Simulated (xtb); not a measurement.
**C2H8Mg2 ((MeMg-mu-H)2) at 3 levels**

Aim: a comparison of 3 runs (GFN1-xTB, GFN2-xTB, GFN0-xTB) of C2H8Mg2 ((MeMg-mu-H)2). 

The calculation is run with xtb 6.7.1.

1 further run of the same task is left out (set aside as unsound or not needed).

**1. Starting point**

C2H8Mg2: 12 atoms, total charge 0, spin state triplet. Geometry: a GFN1-xTB relaxation, a rough one for these elements and not checked as a minimum. That shape belongs to the parent species and isn't relaxed for this state.

Bond lengths: Mg1–C2 2.064 Å, Mg4–C5 2.063 Å, Mg1–H3 1.943 Å, H3–Mg4 1.944 Å, Mg1–H6 1.942 Å, Mg4–H6 1.943 Å, C2–H7 1.090 Å, C2–H8 1.090 Å, C2–H9 1.093 Å, C5–H10 1.090 Å, C5–H11 1.092 Å, C5–H12 1.090 Å. Some angles: Mg1–H3–Mg4 90.8°, Mg1–H6–Mg4 90.8°, Mg1–C2–H7 112.3°, Mg1–C2–H8 112.1°, Mg1–C2–H9 108.5°, C2–Mg1–H3 135.2°, C2–Mg1–H6 135.0°, Mg4–C5–H10 111.8°, Mg4–C5–H11 109.3°, Mg4–C5–H12 111.9°.

**2. Energy and gradient at GFN1-xTB (run 1)**

Input file xcontrol:

```
$chrg 0
$spin 2
$end
```

Input file in.coord:

```
$coord angs
    -0.0261400    -1.3530800    -0.3368500  Mg
    -0.5148500    -3.3253600    -0.6991900  C
     0.5571000    -0.3388000     1.2150000  H
     0.3328800     1.3287600     0.2415700  Mg
     0.4269700     3.3326500     0.7218000  C
    -0.2024700     0.3101800    -1.3243400  H
     0.1865800    -4.0182100    -0.2346700  H
    -0.5555400    -3.5483800    -1.7651000  H
    -1.5041200    -3.5206000    -0.2778600  H
     0.4355500     3.9620300    -0.1675200  H
    -0.4487800     3.6027300     1.3154900  H
     1.3128200     3.5680900     1.3116700  H
$end
```

Run with:

```
$ xtb in.coord --input xcontrol --json --gfn 1 --grad -P 1 > out.txt
```

Output:

```text
* xtb version 6.7.1
[...]
          :  # basis functions                  32          :
[...]
          :  # electrons                        20          :
[...]
          :  Hamiltonian                  GFN1-xTB          :
[...]
          :  net charge                          0          :
          :  unpaired electrons                  2          :
[...]
   *** convergence criteria satisfied after 12 iterations ***
[...]
         ::                     SUMMARY                     ::
         :::::::::::::::::::::::::::::::::::::::::::::::::::::
         :: total energy              -9.766170349590 Eh    ::
         :: gradient norm              0.093466202171 Eh/a0 ::
         :: HOMO-LUMO gap              1.466688424534 eV    ::
         ::.................................................::
         :: SCC energy                -9.875241050959 Eh    ::
         :: -> electrostatic           0.011594240073 Eh    ::
         :: repulsion energy           0.112066157366 Eh    ::
         :: dispersion energy         -0.002995455997 Eh    ::
         :: halogen bond corr.         0.000000000000 Eh    ::
         :: add. restraining           0.000000000000 Eh    ::
         :: total charge               0.000000000000 e     ::
         :::::::::::::::::::::::::::::::::::::::::::::::::::::
[...]
        11        1.0000           -0.2501582              -6.8071 (HOMO)
        12                         -0.1962583              -5.3405 (LUMO)
[...]
     #   Z sym  total        # sym  WBO       # sym  WBO       # sym  WBO
 ---------------------------------------------------------------------------
     1  12 Mg   1.998 --     4 Mg   0.506     3 H    0.429     6 H    0.429
                             2 C    0.372     5 C    0.151
     2   6 C    3.438 --     8 H    0.961     7 H    0.959     9 H    0.953
                             1 Mg   0.372     4 Mg   0.149
     3   1 H    0.964 --     4 Mg   0.430     1 Mg   0.429
     4  12 Mg   1.999 --     1 Mg   0.506     3 H    0.430     6 H    0.429
                             5 C    0.374     2 C    0.149
     5   6 C    3.441 --    10 H    0.961    12 H    0.958    11 H    0.953
                             4 Mg   0.374     1 Mg   0.151
     6   1 H    0.965 --     4 Mg   0.429     1 Mg   0.429
     7   1 H    0.999 --     2 C    0.959
     8   1 H    0.998 --     2 C    0.961
     9   1 H    1.000 --     2 C    0.953
[...]
          | TOTAL ENERGY               -9.766170349590 Eh   |
          | GRADIENT NORM               0.093466202171 Eh/α |
          | HOMO-LUMO GAP               1.466688424534 eV   |
           -------------------------------------------------
[...]
```

Standard error:

```text
normal termination of xtb
```

Run time: 0.03 s. Hardware: 1 thread of AMD EPYC 9R45 (Zen 5), shared host.

**3. Energy and gradient at GFN2-xTB (run 2)**

Input file coord:

```
$coord
     -0.049397440898     -2.556950624709     -0.636554245080  mg
     -0.972925495264     -6.284019665786     -1.321277609077  c
      1.052766424029     -0.640239211023      2.296017241420  h
      0.629052032365      2.510992485358      0.456501139926  mg
      0.806856363431      6.297795769234      1.364004316755  c
     -0.382612848453      0.586155249336     -2.502639895887  h
      0.352585100333     -7.593316411233     -0.443462029666  h
     -1.049818451275     -6.705466386100     -3.335555582577  h
     -2.842374858572     -6.652969794357     -0.525079300989  h
      0.823070213581      7.487151597551     -0.316566920397  h
     -0.848071290210      6.808173000973      2.485915819684  h
      2.480870250931      6.742712888016      2.478697065888  h
$end
```

Run with:

```
$ xtb --uhf 2 --json --grad -- coord > run.log 2> xtb.err
```

Output (excerpt; [...] marks lines left out):

```text
* xtb version 6.7.1
[...]
          :  # basis functions                  36          :
[...]
          :  # electrons                        20          :
[...]
          :  Hamiltonian                  GFN2-xTB          :
[...]
          :  net charge                          0          :
          :  unpaired electrons                  2          :
[...]
   *** convergence criteria satisfied after 20 iterations ***
[...]
         ::                     SUMMARY                     ::
         :::::::::::::::::::::::::::::::::::::::::::::::::::::
         :: total energy              -9.246407905772 Eh    ::
         :: gradient norm              0.041528700233 Eh/a0 ::
         :: HOMO-LUMO gap              1.262911608430 eV    ::
         ::.................................................::
         :: SCC energy                -9.359811655194 Eh    ::
         :: -> isotropic ES            0.076872512226 Eh    ::
         :: -> anisotropic ES          0.006545651875 Eh    ::
         :: -> anisotropic XC          0.004898810096 Eh    ::
         :: -> dispersion             -0.005471585857 Eh    ::
         :: repulsion energy           0.113403749422 Eh    ::
         :: add. restraining           0.000000000000 Eh    ::
         :: total charge               0.000000000032 e     ::
         :::::::::::::::::::::::::::::::::::::::::::::::::::::
[...]
        11        1.0000           -0.2253309              -6.1316 (HOMO)
        12                         -0.1789198              -4.8687 (LUMO)
[...]
molecular dipole:
                 x           y           z       tot (Debye)
 q only:        0.049      -0.004      -0.022
   full:       -0.068       0.006       0.020       0.180
molecular quadrupole (traceless):
[...]
          | TOTAL ENERGY               -9.246407905772 Eh   |
          | GRADIENT NORM               0.041528700233 Eh/α |
          | HOMO-LUMO GAP               1.262911608430 eV   |
           -------------------------------------------------
[...]
```

Standard error:

```text
normal termination of xtb
```

Wall time 0.042 s (1 thread of AMD EPYC 9R45 (Zen 5), shared host).

**4. Energy and forces at GFN0-xTB (run 3)**

Input file input.xyz:

```xyz
12
start
Mg    -0.026140    -1.353080    -0.336850
C     -0.514850    -3.325360    -0.699190
H      0.557100    -0.338800     1.215000
Mg     0.332880     1.328760     0.241570
C      0.426970     3.332650     0.721800
H     -0.202470     0.310180    -1.324340
H      0.186580    -4.018210    -0.234670
H     -0.555540    -3.548380    -1.765100
H     -1.504120    -3.520600    -0.277860
H      0.435550     3.962030    -0.167520
H     -0.448780     3.602730     1.315490
H      1.312820     3.568090     1.311670
```

Run with:

```
$ xtb input.xyz --gfn 0 --grad --uhf 2 | tee run.log
```

Output (excerpt; [...] marks lines left out):

```text
* xtb version 6.7.1
[...]
          :  # basis functions                  44          :
[...]
          :  # electrons                        20          :
[...]
 Zeroth order Hamiltonian       ...        0 min,  0.000 sec ( 14.753%)
[...]
         ::                     SUMMARY                     ::
         :::::::::::::::::::::::::::::::::::::::::::::::::::::
         :: total energy             -10.064820427210 Eh    ::
         :: gradient norm              0.047465468751 Eh/a0 ::
         :: HOMO-LUMO gap              0.765656676605 eV    ::
         ::.................................................::
         :: H0 energy                -10.123312088146 Eh    ::
         :: repulsion energy           0.120712282757 Eh    ::
         :: electrostat energy        -0.059880499548 Eh    ::
         :: -> Gsolv                   0.000000000000 Eh    ::
         ::    -> Gsasa                0.000000000000 Eh    ::
         ::    -> Gshift               0.000000000000 Eh    ::
         :: dispersion energy         -0.002340122273 Eh    ::
         :: short-range corr.          0.000000000000 Eh    ::
         :: add. restraining           0.000000000000 Eh    ::
         :: total charge              -0.000000000000 e     ::
         :::::::::::::::::::::::::::::::::::::::::::::::::::::
[...]
        11        1.0000           -0.2651495              -7.2151 (HOMO)
        12        0.0000           -0.2370121              -6.4494 (LUMO)
[...]
          | TOTAL ENERGY              -10.064820427210 Eh   |
          | GRADIENT NORM               0.047465468751 Eh/α |
          | HOMO-LUMO GAP               0.765656676605 eV   |
           -------------------------------------------------
[...]
```

Standard error:

```text
normal termination of xtb
```

Run time: 0.034 s. Hardware: 1 thread of AMD EPYC 9R45 (Zen 5), shared host.

**5. All runs side by side**

```csv
run,level,energy (Eh),dipole moment (D),HOMO energy (eV),LUMO energy (eV),wall time
1,GFN1-xTB,-9.766170,0.35,-6.81,-5.34,0.03 s
2,GFN2-xTB,-9.246408,0.18,-6.13,-4.87,0.042 s
3,GFN0-xTB,-10.064820,0.16,-7.22,-6.45,0.034 s
```

**6. Summary of results**

| quantity | value |
| --- | --- |
| run 3: total energy | -10.06482 Eh |
| run 3: dipole moment | 0.16 D |
| run 3: HOMO energy (partly filled) | -7.22 eV |
| run 3: LUMO energy | -6.45 eV |
| run 3: dispersion energy | -6.14 kJ/mol |
| run 3: largest force on an atom | 1.566 eV/Å |
| run 3: mean polarisability (D4 model) | 82.2 bohr³ |

In words: The dipole moment (its size) runs from 0.16 D (GFN0-xTB) to 0.35 D (GFN1-xTB). Force-field and semi-empirical energies have zeros of their own, so their totals don't compare. All runs together took 0.11 s, the longest 0.042 s.
